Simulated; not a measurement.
# CH4Al2F2O: the cost of one run

All numbers below are computed with an electronic-structure code (RKS PBE0/STO-3G).

## Step 1: The structure to begin with

Bond lengths: C1–Al2 2.005 Å, Al2–O3 1.849 Å, O3–Al4 1.922 Å, Al4–F5 1.745 Å, Al4–F6 1.783 Å, C1–H7 1.081 Å, C1–H8 1.162 Å, C1–H9 1.049 Å, Al2–H10 1.617 Å. Angles: C1–Al2–O3 121.1°, C1–Al2–H10 118.8°, O3–Al2–H10 120.1°, Al2–C1–H7 109.1°, Al2–C1–H8 105.9°, Al2–C1–H9 108.6°, H7–C1–H8 109.4°, H7–C1–H9 114.5°, H8–C1–H9 108.9°, Al2–O3–Al4 101.8°, O3–Al4–F5 119.4°, O3–Al4–F6 117.3°, F5–Al4–F6 123.1°.

As a file:

```xyz
10

C    -0.2313   -1.6395   -0.9464
Al   -0.4084   -0.6005    0.7594
O    -1.1545    1.0915    0.7733
Al    0.3836    2.2033    0.4671
F     1.2912    2.8066    1.8305
F     0.7554    2.6402   -1.2210
H    -0.8266   -2.5386   -0.8759
H    -0.6609   -0.9557   -1.7821
H     0.7879   -1.8054   -1.1334
H     0.1466   -1.2531    2.1314
```

## Step 2: Relaxing the start

input.yaml reads:

```yaml
crystal:
  periodic: [false, false, false]
  atoms:
    - { symbol: C, position_ang: [-0.2313, -1.6395, -0.9464] }
    - { symbol: Al, position_ang: [-0.4084, -0.6005, 0.7594] }
    - { symbol: O, position_ang: [-1.1545, 1.0915, 0.7733] }
    - { symbol: Al, position_ang: [0.3836, 2.2033, 0.4671] }
    - { symbol: F, position_ang: [1.2912, 2.8066, 1.8305] }
    - { symbol: F, position_ang: [0.7554, 2.6402, -1.221] }
    - { symbol: H, position_ang: [-0.8266, -2.5386, -0.8759] }
    - { symbol: H, position_ang: [-0.6609, -0.9557, -1.7821] }
    - { symbol: H, position_ang: [0.7879, -1.8054, -1.1334] }
    - { symbol: H, position_ang: [0.1466, -1.2531, 2.1314] }
basis:
  gaussian: { orbitals: STO-3G }
hamiltonian:
  xc: pbe0
relax:
  f_tol: 0.02
  max_steps: 40
scf:
  lower_state_search: "off"
```

Launch:

```sh
dft run input.yaml --threads 1 --pin off --max-ram 2048MiB --backend cpu --events-out ev --progress --plain --runs-dir out
```

Q: Estimate wall time and peak memory on 1 thread of Arm Neoverse V1, shared host.

About 87 s, with a peak of 0.14 GiB.
